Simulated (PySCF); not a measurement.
**[CrO2]-: structure of the quartet**

The task is one start of a wider search on [CrO2]-: the quartet, built as side-on. It is relaxed, tested by its Hessian and followed downhill if it is a saddle.

Computed with PySCF 2.14.0. Level: PBE0, basis Cr def2-TZVPD, O def2-TZVPD, no relativity, density fitting.

## (1) The system as given

3 atoms, charge -1, spin multiplicity 4.

Bond lengths: Cr1–O2 1.887 Å, Cr1–O3 1.887 Å, O2–O3 1.400 Å. Angles: O2–Cr1–O3 43.5°, Cr1–O2–O3 68.2°, Cr1–O3–O2 68.2°.

Coordinates in bohr (charge -1 multiplicity 4):
```
Cr    0.0000    0.0000    0.0000
O     1.3228    0.0000    3.3115
O    -1.3228    0.0000    3.3115
```

## (2) Finding the electronic state

The steps below are one call of a driver around PySCF. For each, scf.py gives the equivalent set-up of the SCF; relaxations use the driver's own optimiser. After this first run the driver tries any further starts and a stability analysis.

File scf.py:

```python
from pyscf import gto, scf, dft
mol = gto.M(atom='''
Cr     0.000000     0.000000     0.000000
O      0.700000     0.000000     1.752361
O     -0.700000     0.000000     1.752361''',
    basis={'Cr': 'def2-TZVPD', 'O': 'def2-TZVPD'},
    charge=-1, spin=3)
mf = dft.UKS(mol, xc='PBE0')
mf.grids.atom_grid = (50, 194)
aux = {'Cr': 'def2-universal-JKFIT', 'O': 'def2-universal-JKFIT'}
mf = mf.density_fit(auxbasis=aux)
mf.conv_tol = 1e-08
mf.diis_space = 10
mf.max_cycle = 60
mf.init_guess = 'minao'
mf.verbose = 4
mf.kernel()
```

The run is started by

```bash
$ OMP_NUM_THREADS=4 python axn.py task.json out
```

Output:

```text
init E= -1194.2770641511
[... the frontier-level lines of each cycle are left out ...]
cycle= 1 E= -1193.65014880858  delta_E= 0.627  |g|= 1.57  |ddm|= 1.84
cycle= 2 E= -1187.36772989381  delta_E= 6.28  |g|= 3.29  |ddm|= 23.6
cycle= 3 E= -1193.43537487572  delta_E= -6.07  |g|= 1.72  |ddm|= 23.6
cycle= 4 E= -1193.36123230804  delta_E= 0.0741  |g|= 1.79  |ddm|= 0.034
cycle= 5 E= -1194.15417927646  delta_E= -0.793  |g|=  0.8  |ddm|=  2.2
cycle= 6 E= -1194.51000108833  delta_E= -0.356  |g|= 0.234  |ddm|= 1.69
cycle= 7 E= -1194.54185637619  delta_E= -0.0319  |g|= 0.0844  |ddm|= 0.376
cycle= 8 E= -1194.54710691891  delta_E= -0.00525  |g|= 0.0385  |ddm|= 0.208
cycle= 9 E= -1194.54833349306  delta_E= -0.00123  |g|= 0.0128  |ddm|= 0.0937
cycle= 10 E= -1194.54856754218  delta_E= -0.000234  |g|= 0.00492  |ddm|= 0.0341
cycle= 11 E= -1194.54863088953  delta_E= -6.33e-05  |g|= 0.00352  |ddm|= 0.0156
cycle= 12 E= -1194.54866444656  delta_E= -3.36e-05  |g|= 0.00103  |ddm|= 0.0157
cycle= 13 E= -1194.54866798063  delta_E= -3.53e-06  |g|= 0.00053  |ddm|= 0.00639
cycle= 14 E= -1194.54866830293  delta_E= -3.22e-07  |g|= 0.000147  |ddm|= 0.00187
cycle= 15 E= -1194.54866834958  delta_E= -4.66e-08  |g|= 3.37e-05  |ddm|= 0.000804
cycle= 16 E= -1194.54866835268  delta_E= -3.1e-09  |g|= 1.03e-05  |ddm|= 0.0002
Extra cycle  E= -1194.54866835274  delta_E= -6.23e-11  |g|= 2.02e-05  |ddm|= 5.38e-05
converged SCF energy = -1194.54866835274  <S^2> = 4.7284259  2S+1 = 4.4624773
```

This step, with its further starts and checks, ran for 8.3 s (4 threads of AMD EPYC 9R45 (Zen 5), shared host).

The starts that the driver tried:

```
                      start   energy (Eh)
    the minimal-basis guess  -1194.548668
a thermally smeared density  -1194.548668
      a smeared PBE density  -1194.548668
```

No lower solution of this spin turned up from the other starts or in the test of internal stability.

## (3) Side-on start, quartet: relaxation

The program finds C2v symmetry in the start, which this walk keeps. The walk stops when the largest gradient is under 0.0003 Eh/bohr and the energy has settled too.

scf.py: that of step 2 with these lines changed.

```diff
@@ -3,3 +3,3 @@
-Cr     0.000000     0.000000     0.000000
-O      0.700000     0.000000     1.752361
-O     -0.700000     0.000000     1.752361''',
+Cr     0.000000     0.000000    -0.667908
+O      0.700000    -0.000000     1.084453
+O     -0.700000     0.000000     1.084453''',
@@ -15 +14,0 @@
-mf.init_guess = 'minao'
```

Energy and gradient, step by step:

```
step   energy (Eh)  change (kJ/mol)  largest symmetric gradient (Eh/bohr)
   0  -1194.548668             0.00                               0.01599
   1  -1194.549730            -2.79                               0.00843
   2  -1194.549861            -3.13                               0.00150
   3  -1194.549868            -3.15                               0.00025
   4  -1194.549868            -3.15                               0.00001
```

The walk took 5.6 s.

Geometry (Å) and forces (eV/Å) at some steps:

```
step 0
Cr   0.000   0.000  -0.668   0.000   0.000   0.822
O    0.700   0.000   1.084   0.810   0.000  -0.411
O   -0.700   0.000   1.084  -0.810   0.000  -0.411
step 1
Cr   0.000   0.000  -0.651   0.000   0.000   0.433
O    0.718   0.000   1.076  -0.095   0.000  -0.217
O   -0.718   0.000   1.076   0.095   0.000  -0.217
step 2
Cr   0.000   0.000  -0.641   0.000   0.000   0.077
O    0.719   0.000   1.071  -0.076   0.000  -0.039
O   -0.719   0.000   1.071   0.075   0.000  -0.039
step 3
Cr   0.000   0.000  -0.639   0.000   0.000  -0.002
O    0.718   0.000   1.070  -0.013   0.000   0.001
O   -0.718   0.000   1.070   0.013   0.000   0.001
step 4
Cr   0.000   0.000  -0.639   0.000   0.000   0.000
O    0.718   0.000   1.070  -0.001   0.000   0.000
O   -0.718   0.000   1.070   0.001   0.000   0.000
```

End point (C2v, 4 steps, 3.2 kJ/mol gained): Cr–O 1.854 Å (×2), O–O 1.436 Å; Cr–O–O 67.2° (×2), O–Cr–O 45.6°.

## (4) Vibrations and properties at this point

On the finer grid the gradient is checked again; gradients at displacements of ±0.02 bohr then give force constants and infrared intensities.

scf.py: that of step 3 with these lines changed.

```diff
@@ -3,3 +3,3 @@
-Cr     0.000000     0.000000    -0.667908
-O      0.700000    -0.000000     1.084453
-O     -0.700000     0.000000     1.084453''',
+Cr    -0.000000    -0.000000    -0.651568
+O      0.718332    -0.000000     1.057961
+O     -0.718332     0.000000     1.057961''',
@@ -9 +9 @@
-mf.grids.atom_grid = (50, 194)
+mf.grids.atom_grid = (75, 302)
@@ -12 +12 @@
-mf.conv_tol = 1e-08
+mf.conv_tol = 1e-10
```

This SCF starts from the last density.

Log of the central SCF (cycles and frontier levels):

```text
init E= -1194.54990219104
[... the frontier-level lines of each cycle are left out ...]
cycle= 1 E= -1194.54990218993  delta_E= 1.11e-09  |g|= 6.04e-05  |ddm|= 4.37e-05
cycle= 2 E= -1194.54990218058  delta_E= 9.35e-09  |g|= 0.000175  |ddm|= 0.000129
cycle= 3 E= -1194.54990219117  delta_E= -1.06e-08  |g|= 1.24e-05  |ddm|= 9.88e-05
cycle= 4 E= -1194.54990219122  delta_E= -5.28e-11  |g|= 1.55e-06  |ddm|= 7.18e-06
Extra cycle  E= -1194.54990219122  delta_E= 4.55e-13  |g|= 3.29e-06  |ddm|= 3.18e-06
converged SCF energy = -1194.54990219122  <S^2> = 4.6921229  2S+1 = 4.4461772
```

The whole step took 20 s.

Geometry: C2v; Cr–O 1.854 Å (×2), O–O 1.437 Å; Cr–O–O 67.2° (×2), O–Cr–O 45.6°.

Harmonic modes (main isotopes):

```
symmetry  ω (cm⁻¹)  IR (km/mol)  μ (u)
      b2       502          0.2  16.99
      a1       586         51.4  21.37
      a1       954         87.0  16.19
```

No imaginary mode, so this is a minimum.

Constants and moments:

| Item | Value |
| --- | --- |
| Dipole moment about the centre of mass | 0.84 D |
| Highest occupied level | 0.41 eV |
| Lowest empty level | 2.39 eV |
| Rotational constants | 1.021, 0.2914, 0.2267 cm⁻¹ |
| Zero-point energy | 12.2 kJ/mol |
| Principal polarisabilities | 137.0, 183.2, 197.8 bohr³ |
| Principal traceless quadrupole moments about the centre of mass | -16.27, 7.65, 8.61 D Å |
| Entropy at 298.15 K and 1 bar (electronic part: spin only) | 270.0 J/(mol K) |
| Heat capacity Cp at 298.15 K | 44.7 J/(mol K) |
| Enthalpy at 298.15 K above 0 K | 11.06 kJ/mol |
| Rotational symmetry number | 2 |
| Spin squared ⟨S²⟩ | 4.692 |

Charges (e) and bond orders:

```csv
atom,Mulliken,Löwdin,polar tensor,spin (Mulliken),Mayer order to Cr1
Cr1,0.07,0.17,-0.26,2.98,–
"O2,3",-0.53,-0.58,-0.37,0.01,0.38
```

Outer orbital energies (eV). α occupied: -5.94, -5.85, -2.72, -2.59, -2.12, -1.58, -1.24, -0.48; empty: 2.39, 3.04, 3.56, 4.15. β occupied: -24.07, -16.49, -6.31, -6.20, -5.47, -2.61, -0.97, 0.41; empty: 2.97, 3.18, 3.82, 4.80.

Mulliken populations on Cr1: s 7.16, p 12.27, d 4.50, f 0.00.

## (5) Outcome

| quantity | value |
| --- | --- |
| minimum | broken-symmetry (Ms = 3/2), C2v |
| geometry | Cr–O 1.854 Å (×2), O–O 1.437 Å; Cr–O–O 67.2° (×2), O–Cr–O 45.6° |
| wavenumbers (cm⁻¹) | 502 (b2), 586 (a1), 954 (a1) |
| dipole moment (centre of mass) | 0.84 D |
| highest occupied, lowest empty level (either spin) | 0.41, 2.39 eV |
| polar-tensor charge of Cr1 | -0.26 e |
| zero-point energy | 12.2 kJ/mol |
| entropy at 298.15 K | 270.0 J/(mol K) |
| ⟨S²⟩ | 4.692 |

**Reading.** The molecule stays C2v, as typed, and the end point is a minimum. The determinant is spin-contaminated (⟨S²⟩ = 4.69 against 3.75), so it is no pure spin state. In the infrared the band at 954 cm⁻¹ (a1) leads. Only this shape and spin were tried, so other structures or states may lie lower. The determinant is spin-contaminated (⟨S²⟩ = 4.69, pure value 3.75). The highest occupied level lies above zero: either self-interaction error lifts it or the extra electron is not bound, and the basis holds it in place. Open d and f shells are described by one determinant, and the ground state may have another occupation or spin.

The search up to here took 34 s.
